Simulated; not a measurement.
CH₆BPS, SMILES CSBP, harmonic frequencies at the relaxed geometry

Program: the program's Python interface.

Run as a notebook:

```python
import itertools

import dft
from ase import Atoms
from ase.data import atomic_numbers, covalent_radii
from ase.thermochemistry import IdealGasThermo
import numpy as np
```

```python
system = (
    dft.Crystal.molecule()
    .atom('C', (-1.5333, 0.3156, 0.2605))
    .atom('S', (-0.6453, 0.7416, -1.2698))
    .atom('B', (0.7288, -0.5201, -0.9847))
    .atom('P', (2.3142, -0.0302, 0.0011))
    .atom('H', (-0.8889, 0.5045, 1.1449))
    .atom('H', (-1.8442, -0.7502, 0.241))
    .atom('H', (-2.44, 0.9497, 0.339))
    .atom('H', (0.6129, -1.6188, -1.402))
    .atom('H', (1.7589, 1.2155, 0.5013))
    .atom('H', (1.9368, -0.8076, 1.1687))
)
```

```python
setup = (
    system.calculation()
    .basis(gaussian='def2-SVP')  # the orbital basis, by name
    .functional('pbe0')
)
symbols = [site.symbol for site in system.cartesian_sites]
start = np.array([site.position_ang for site in system.cartesian_sites], dtype=float)
report = setup.relax(force_tolerance=0.003).run(threads=1, backend='cpu').report
end = np.array(report['positions_ang'])
```

    

```python
# pairs closer than 1.2 times the sum of covalent radii, before or after
radius = [covalent_radii[atomic_numbers[s]] for s in symbols]
span = lambda where, i, j: np.linalg.norm(where[i] - where[j])
bonded = [(i, j) for i, j in itertools.combinations(range(len(symbols)), 2) if min(span(start, i, j), span(end, i, j)) < 1.2 * (radius[i] + radius[j])]
print('pair        before    after (A)')
for i, j in bonded:
    print(f'{symbols[i]}{i}-{symbols[j]}{j}'.ljust(10), f'{span(start, i, j):8.4f} {span(end, i, j):8.4f}')
```

    pair        before    after (A)
    C0-S1        1.8198   1.8154
    C0-H4        1.1104   1.0991
    C0-H5        1.1104   1.0990
    C0-H6        1.1092   1.0979
    S1-B2        1.8871   1.7679
    B2-P3        1.9301   1.9015
    B2-H7        1.1810   1.2069
    P3-H8        1.4527   1.4245
    P3-H9        1.4526   1.4226

```python
# frequencies need a stationary point, so they are taken at the relaxed geometry
minimum = dft.Crystal.molecule()
for symbol, place in zip(symbols, end):
    minimum = minimum.atom(symbol, place.tolist())
vibrating = (
    minimum.calculation()
    .basis(gaussian='def2-SVP')
    .functional('pbe0')
    .phonons(temperatures=(100, 500, 100))
)
vib = vibrating.run(threads=1, backend='cpu').report['vibrations']
sums = vib['harmonic_sums']
modes = [m['omega_inv_cm'] for m in sums['modes_at_gamma'] if m['rigid_motion'] == 'no']
for number, w in enumerate(modes, start=1):
    print(f'mode {number:2d} {w:9.1f} 1/cm {w / 8065.544 * 1000:8.2f} meV')
print('imaginary modes:', sum(w < 0 for w in modes), ' zero-point energy:', round(sums['zero_point_energy_ev'], 4), 'eV')
# rigid rotor and ideal gas, symmetry number taken as one
gas = IdealGasThermo(vib_energies=[w / 8065.544 for w in modes if w > 0], geometry='linear' if len(modes) == 3 * len(symbols) - 5 else 'nonlinear',
                     atoms=Atoms(symbols, positions=end), symmetrynumber=1, spin=0.0)
print(f'H(298 K) - E = {gas.get_enthalpy(298.15, verbose=False):.4f} eV')
print(f'S(298 K, 1 bar) = {96485.33 * gas.get_entropy(298.15, 1e5, verbose=False):.1f} J/(mol K) with symmetry number 1')
```

    mode  1     115.9 1/cm    14.37 meV
    mode  2     150.4 1/cm    18.65 meV
    mode  3     200.3 1/cm    24.84 meV
    mode  4     261.3 1/cm    32.40 meV
    mode  5     323.8 1/cm    40.15 meV
    mode  6     542.8 1/cm    67.29 meV
    mode  7     598.7 1/cm    74.23 meV
    mode  8     726.1 1/cm    90.03 meV
    mode  9     767.3 1/cm    95.14 meV
    mode 10     791.6 1/cm    98.15 meV
    mode 11     854.9 1/cm   105.99 meV
    mode 12     955.2 1/cm   118.43 meV
    mode 13     976.0 1/cm   121.00 meV
    mode 14    1075.3 1/cm   133.32 meV
    mode 15    1119.7 1/cm   138.83 meV
    mode 16    1331.4 1/cm   165.07 meV
    mode 17    1445.3 1/cm   179.19 meV
    mode 18    1448.5 1/cm   179.60 meV
    mode 19    2427.7 1/cm   301.00 meV
    mode 20    2451.7 1/cm   303.97 meV
    mode 21    2642.7 1/cm   327.65 meV
    mode 22    3069.9 1/cm   380.62 meV
    mode 23    3184.2 1/cm   394.80 meV
    mode 24    3194.3 1/cm   396.04 meV
    imaginary modes: 0  zero-point energy: 1.9004 eV
    H(298 K) - E = 2.1016 eV
    S(298 K, 1 bar) = 331.3 J/(mol K) with symmetry number 1

Reading the output:
- The frequencies are harmonic and unscaled, in a modest basis. The result belongs to the one conformer reached from this start, and soft torsions count as harmonic oscillators.
- The entropy takes a symmetry number of 1; a symmetric molecule's is lower by R ln(sigma).
- Timing: 4.5 min on 1 thread of Arm Neoverse V1, on a shared host, peak memory 0.31 GiB.

(Lines on the test bed's own set-up are left out of the output.)
